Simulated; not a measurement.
# ClF2H4N2Ta: molecular dynamics, part 2 of 2

Purpose: to follow the molecule's vibrations and see whether its bonds hold. The start is relaxed first. Runs: 250 steps of 0.5 fs under a Langevin thermostat at 300 K; 250 steps of 0.25 fs under a Nosé-Hoover thermostat at 700 K.

RHF/def2-SVP.

### 10 Frames and traces

The trajectory, every 10 steps (energies from step 0):

| time (fs) | T (K) | potential energy change (meV/atom) | conserved energy change (meV/atom) |
| --- | --- | --- | --- |
| 0.0 | 700 | 0.0 | 0.00 |
| 2.5 | 722 | 17.4 | 0.11 |
| 5.0 | 587 | 10.3 | 0.01 |
| 7.5 | 939 | 26.2 | 0.08 |
| 10.0 | 386 | 31.1 | 0.04 |
| 12.5 | 1229 | 37.4 | 0.03 |
| 15.0 | 370 | 41.6 | 0.03 |
| 17.5 | 942 | 49.0 | 0.07 |
| 20.0 | 570 | 45.1 | 0.01 |
| 22.5 | 676 | 71.7 | 0.15 |
| 25.0 | 760 | 61.3 | 0.00 |
| 27.5 | 742 | 93.4 | 0.17 |
| 30.0 | 403 | 98.4 | 0.08 |
| 32.5 | 1408 | 111.2 | 0.06 |
| 35.0 | 230 | 126.0 | 0.06 |
| 37.5 | 1243 | 132.7 | 0.05 |
| 40.0 | 383 | 135.0 | 0.05 |
| 42.5 | 612 | 159.7 | 0.26 |
| 45.0 | 809 | 126.9 | 0.02 |
| 47.5 | 694 | 157.2 | 0.28 |
| 50.0 | 429 | 124.6 | 0.03 |
| 52.5 | 1291 | 131.5 | 0.08 |
| 55.0 | 211 | 135.3 | 0.05 |
| 57.5 | 1587 | 140.5 | 0.05 |
| 60.0 | 321 | 147.6 | 0.06 |
| 62.5 | 790 | 180.6 | 0.34 |

time (fs), T (K) and a bar:
```
      0.0        700 ############
      2.8        769 #############
      5.5        503 ######
      8.2       1072 #####################
     10.8        414 ####
     13.5        655 ##########
     16.2        907 #################
     19.0        412 ####
     21.8        906 #################
     24.5        717 ############
     27.2        649 ##########
     30.0        403 ####
     32.5       1408 ##############################
     35.2        254 
     38.0        638 ##########
     40.8        893 #################
     43.5        442 #####
     46.2        607 #########
     49.0        930 ##################
     51.8        534 #######
     54.2        376 ###
     57.0       1364 #############################
     59.8        277 #
     62.5        790 ##############
```

### 11 Positions and forces

Positions (Å) and forces (eV/Å):

```xyz
10
time_fs=7.8 T=1046 dE=0.2552
Ta    0.011   -0.018    0.079   -0.053    1.091    0.824
F     1.861    0.073    0.085    1.240   -0.149    0.135
Cl   -0.174    0.034    2.498    0.123   -0.106   -0.653
F     0.024    0.005   -1.811   -0.011   -0.089   -0.022
N    -0.989    1.639   -0.035    0.362   -0.311    2.492
H    -1.432    2.054    0.768    0.090    0.070   -0.137
H    -1.353    1.963   -0.859   -0.972    1.048   -2.354
N    -1.076   -1.592   -0.042   -0.394   -0.977   -1.199
H    -1.477   -2.226    0.604   -0.263   -0.360    0.546
H    -1.295   -1.836   -1.000   -0.121   -0.217    0.369
10
time_fs=15.5 T=489 dE=0.4114
Ta    0.022   -0.035    0.080   -0.421    1.204    0.913
F     1.872    0.157    0.047    1.083   -0.270    0.219
Cl   -0.185    0.061    2.547    0.243   -0.249   -1.251
F     0.021    0.020   -1.818    0.054   -0.137    0.254
N    -0.989    1.602   -0.038   -0.476    0.537    1.606
H    -1.478    1.972    0.774    0.393   -0.089   -0.422
H    -1.433    1.885   -0.866   -0.383    0.445   -1.126
N    -1.178   -1.532   -0.098   -0.278   -1.029   -1.208
H    -1.576   -2.243    0.470   -0.146   -0.214    0.468
H    -1.419   -1.675   -1.077   -0.069   -0.198    0.547
10
time_fs=23.5 T=577 dE=0.6950
Ta    0.034   -0.051    0.084   -1.389    1.044    0.100
F     1.918    0.247    0.010   -0.509   -0.567    0.316
Cl   -0.193    0.088    2.580    0.317   -0.409   -1.674
F     0.018    0.032   -1.818    0.139   -0.138    0.633
N    -1.018    1.585   -0.038   -0.774    0.638    2.570
H    -1.502    1.990    0.825    1.198   -0.874   -2.276
H    -1.439    1.854   -0.904   -0.099    0.240   -0.146
N    -1.310   -1.516   -0.183    0.707    0.411   -1.976
H    -1.671   -2.190    0.442   -0.341   -0.528    0.647
H    -1.691   -1.663   -1.150    0.750    0.182    1.806
10
time_fs=31.2 T=465 dE=1.1180
Ta    0.042   -0.065    0.090   -2.089    1.130   -0.494
F     1.956    0.328   -0.021   -1.647   -0.890    0.426
Cl   -0.195    0.112    2.587    0.347   -0.541   -1.786
F     0.020    0.040   -1.796    0.285   -0.084    0.425
N    -1.043    1.558   -0.028   -0.566    1.194    2.131
H    -1.488    2.087    0.792    1.275   -1.491   -2.017
H    -1.396    1.896   -0.909    0.157   -0.122    0.073
N    -1.414   -1.503   -0.267    1.367    0.868   -1.047
H    -1.768   -2.061    0.467   -0.460   -0.589    0.727
H    -1.944   -1.701   -1.150    1.333    0.525    1.564
10
time_fs=39.0 T=241 dE=1.4051
Ta    0.046   -0.084    0.097   -1.972    0.999    0.096
F     1.952    0.422   -0.053   -1.817   -1.121    0.534
Cl   -0.193    0.138    2.560    0.338   -0.649   -1.398
F     0.035    0.051   -1.748    0.400   -0.037   -0.919
N    -1.052    1.507   -0.002    0.076    1.814    0.497
H    -1.359    2.124    0.783    0.541   -1.213   -1.366
H    -1.241    1.903   -0.930    0.045   -0.363    0.983
N    -1.481   -1.451   -0.330    1.894    0.775   -0.401
H    -1.952   -1.815    0.450   -0.736   -0.661    1.061
H    -2.051   -1.642   -1.172    1.231    0.455    0.911
10
time_fs=47.0 T=558 dE=1.5951
Ta    0.043   -0.098    0.104   -1.032    0.972    0.965
F     1.892    0.481   -0.068   -0.647   -1.004    0.536
Cl   -0.184    0.152    2.507    0.323   -0.705   -0.544
F     0.062    0.061   -1.727    0.289   -0.173   -1.809
N    -1.027    1.470    0.022   -0.656    4.044    0.503
H    -1.242    2.118    0.858    0.502   -1.825   -2.532
H    -1.147    1.911   -0.927   -0.004   -0.702    2.021
N    -1.467   -1.380   -0.315    2.479    0.355   -3.840
H    -2.114   -1.620    0.334   -2.417   -1.103    2.439
H    -1.879   -1.478   -1.289    1.164    0.141    2.263
10
time_fs=54.8 T=235 dE=1.3443
Ta    0.037   -0.109    0.115   -0.495    2.537    0.269
F     1.812    0.507   -0.065    1.278   -0.631    0.406
Cl   -0.169    0.155    2.446    0.293   -0.693    0.496
F     0.097    0.065   -1.760    0.049   -0.386   -0.828
N    -0.991    1.493    0.044   -0.522    2.224    0.148
H    -1.195    2.074    0.851    0.056   -0.425   -0.534
H    -1.196    1.966   -0.828    0.079   -0.342    0.321
N    -1.414   -1.326   -0.270    0.665   -1.389   -2.478
H    -2.242   -1.516    0.206   -1.287   -0.535    0.902
H    -1.553   -1.384   -1.293   -0.115   -0.360    1.298
10
time_fs=62.5 T=790 dE=1.8062
Ta    0.028   -0.111    0.127   -1.204    4.311   -2.174
F     1.767    0.511   -0.047    2.284   -0.454    0.297
Cl   -0.148    0.144    2.387    0.206   -0.621    1.664
F     0.138    0.056   -1.825   -0.206   -0.549    0.893
N    -0.957    1.582    0.066   -0.014   -0.011    0.104
H    -1.228    2.078    0.901   -0.009   -0.057   -0.505
H    -1.282    1.992   -0.796    0.146   -0.105    0.248
N    -1.384   -1.345   -0.235    4.583   -1.515   -6.107
H    -2.219   -1.511    0.095   -5.496   -1.357    2.473
H    -1.366   -1.573   -1.303   -0.292    0.359    3.108
```

Reading of run 2. Against a set 700 K the second half averages 716 K with a spread of 385 K. A thermostat time of 1 fs is as short as the fastest vibrations or shorter, so the thermostat can drive swings of its own. The conserved energy strays from its start by at most 0.34 meV/atom, 0.5 % of the mean kinetic energy, so a step of 0.25 fs is short enough over this time. No bond forms or breaks.

### 12 Outcome

What follows sums up all 2 parts.

```
                                     quantity                                     value
                      relaxation of the start                   6 moves, 1.627 eV lower
                                run 1: length                       250 steps of 0.5 fs
      run 1: temperature, first and last step                             270 and 283 K
              run 1: temperature, second half             mean 261 K, from 146 to 399 K
         run 1: potential energy, second half   +27 meV/atom from this run's first step
                run 1: bonds formed or broken                                         0
                                run 2: length                      250 steps of 0.25 fs
      run 2: temperature, first and last step                             700 and 790 K
              run 2: temperature, second half            mean 716 K, from 209 to 1626 K
         run 2: potential energy, second half  +137 meV/atom from this run's first step
run 2: largest change of the conserved energy                             0.34 meV/atom
                run 2: bonds formed or broken                                         0
```

**Reading.** Mean temperatures of the second halves: 261 K, 716 K. No bond formed or broke in any run. A run of 62 fs with 10 atoms shows the motion but fixes no equilibrium value. The nuclei move classically, without zero-point motion, which matters most for hydrogen.

Run times: 3 timed runs behind this (inputs of 10 atoms) took 9.4 s to 4.5 min of wall time each, on 4 threads of Arm Neoverse V2. Launch command: `dft run input.yaml --threads 4 --pin off --max-ram 5120MiB --backend cpu --events-out ev --progress --plain --runs-dir out`. The hosts were shared, and the program was a development build.
